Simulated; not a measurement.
# TlBiO3: one candidate of a structure search

The task: take a trial cell of TlBiO3 to zero force and stress.

Program: an electronic-structure code. Level of theory: DFT PBE, scalar-relativistic, plane waves, PAW. These are calculated values, not measurements.

## Step 1: The structure to begin with

Symmetry: Pm-3m, No. 221, cubic system. The conventional cell has a = 4.340 Å, b = 4.340 Å, c = 4.340 Å, α = 90.00°, β = 90.00°, γ = 90.00°. Tl (site symmetry m-3m) has 12 O at 3.07 Å as nearest neighbours. Around Bi (site symmetry m-3m) lie 6 O at 2.17 Å. O (site symmetry 4/mmm) has 2 Bi at 2.17 Å and 4 Tl at 3.07 Å as nearest neighbours.

Coordinates:

```
CELL_PARAMETERS angstrom
4.34039 0.00000 0.00000
0.00000 4.34039 0.00000
0.00000 0.00000 4.34039
ATOMIC_POSITIONS crystal
Tl 0.50000 0.50000 0.50000
Bi 0.00000 0.00000 0.00000
O 0.50000 0.00000 0.00000
O 0.00000 0.50000 0.00000
O 0.00000 0.00000 0.50000
```

A structure generator made this guess: perovskite family, tilts a0a0a0 (Pm-3m, No. 221). The dimensions are guesses.

## Step 2: The guess as it stands, on a coarse mesh

Input file input.yaml:

```yaml
crystal:
  lattice:
    - [4.34039364, 0.0, 0.0]
    - [0.0, 4.34039364, 0.0]
    - [0.0, 0.0, 4.34039364]
  atoms:
    - { symbol: Tl, position: [0.5, 0.5, 0.5] }
    - { symbol: Bi, position: [0.0, 0.0, 0.0] }
    - { symbol: O, position: [0.5, 0.0, 0.0] }
    - { symbol: O, position: [0.0, 0.5, 0.0] }
    - { symbol: O, position: [0.0, 0.0, 0.5] }
basis:
  ecutwfc: 420
kpoints:
  mp_grid: { grid: [4, 4, 4] }
hamiltonian:
  xc: pbe
scf:
  occupations: { method: gaussian, width: 0.1 }
  lower_state_search: "off"
output:
  forces: true
  stress: true
  eigenvalues: true
```

Command:

```console
> dft run input.yaml --threads 1 --pin off --max-ram 2048MiB --backend cpu --events-out ev --progress --plain --runs-dir out
```

Standard output:

```text
[... 35 lines left out ...]
SCF 1 converged in 7 iterations: F = -25538.948562 eV  dr2 = 4.85e-9
SCF converged after 7 iterations
Free energy (F): -25538.948562 eV
Harris-Foulkes:  -25538.948562 eV  (|F-HF|=8.75e-9)
Internal energy: -25538.932607 eV  (E = F + TS)
E sigma→0 (E₀):  -25538.940584 eV
Entropy (-TS):   -0.015955 eV (-3.191 meV/atom)
Fermi energy:    7.971695 eV
--- Per-component energies (eV) ---
  E_band       = -104.460288
  E_kinetic    = 1152.652224
  E_local      = -3326.947356  (includes V_loc(G=0)·N_el)
  E_nonlocal   = 1031.532457
  E_hartree    = 1136.231418
  E_xc         = -598.787977
  E_vxc        = -562.885759  (∫ρ·V_xc dr)
  E_paw        = -21305.293758  (= ΣΔE_a)
  E_vpaw       = -671.281305  (= ΣTr[D̂ρ^β])
  E_aug_tail   = 0.006437  (compensation charges beyond the density's cutoff)
  E_ewald      = -3628.326054
  E_smearing   = -0.015955  (= −TS)
  E_closure    = -0.000000  (closes the sum)
  Σ components = -25538.948562   (vs F -25538.948562, Δ=0.00e0)
--- Forces (eV/Å), atoms counted from 1 ---
  atom   1  Tl     0.00000000     0.00000000    -0.00000000
  atom   2  Bi    -0.00000000     0.00000000    -0.00000000
  atom   3  O     -0.00000000    -0.00000000    -0.00000000
  atom   4  O      0.00000000     0.00000000     0.00000000
  atom   5  O      0.00000000    -0.00000000     0.00000000
  max |Σ_I F_I| component: 3.40e-29 eV/Å
--- Stress (GPa, compression-positive) ---
       -1.457361       0.000000       0.000000
        0.000000      -1.457361       0.000000
        0.000000       0.000000      -1.457361
  P = ⅓ Tr σ = -1.4574 GPa (-14.574 kbar)
--- Band table (eV; the first three rows and the last of 10) ---
  k-point 0: bands = ["-14.5290", "-14.5290", "-14.0404", "-14.0404", "-14.0404", "-10.2446", "-7.5151", "-7.5151", "-1.3015", "-1.3015", "-1.2738", "-1.2738", "-1.2738", "2.6292", "2.6292", "2.6292", "2.6747", "4.6648", "6.5164", "6.5164", "6.5164", "6.8110", "6.8110", "6.8110", "15.4968", "15.4968", "15.4968", "18.0975"]
  k-point 1: bands = ["-14.5284", "-14.4374", "-14.0453", "-14.0453", "-14.0402", "-10.0146", "-8.0389", "-7.5068", "-1.3262", "-1.3077", "-1.3077", "-1.2732", "-1.2732", "0.7667", "2.7891", "2.7891", "3.6862", "6.1513", "6.5003", "6.5003", "6.7623", "6.8066", "6.8066", "7.5486", "13.5586", "15.1641", "15.1641", "17.0734"]
  k-point 2: bands = ["-14.5279", "-14.3426", "-14.0501", "-14.0501", "-14.0400", "-9.5279", "-8.8210", "-7.4985", "-1.3509", "-1.3404", "-1.3404", "-1.2726", "-1.2442", "0.1967", "2.9600", "2.9600", "3.3649", "6.4346", "6.4346", "6.7168", "6.8397", "6.8397", "7.9959", "9.0052", "12.0310", "14.8318", "14.8318", "15.0533"]
  k-point 9: bands = ["-14.2239", "-14.2239", "-14.0600", "-14.0600", "-14.0600", "-8.7809", "-8.7809", "-8.7809", "-3.5051", "-1.2605", "-1.2605", "-1.2605", "-1.2246", "-1.2246", "5.0361", "5.0361", "5.0361", "5.2503", "6.5511", "6.5511", "7.5877", "7.5877", "7.5877", "12.1632", "12.7873", "12.7873", "12.7873", "14.5880"]
```

It took 1.4 s on 1 thread of Intel Xeon Platinum 8375C at 2.90GHz (Ice Lake), shared host; peak memory 0.39 GiB.

The probe gives pressure -1.5 GPa, largest force 0.00 eV/Å, gap on this mesh none (metal). The coarse relaxation is skipped.

(Continued in part 2 of 2.)
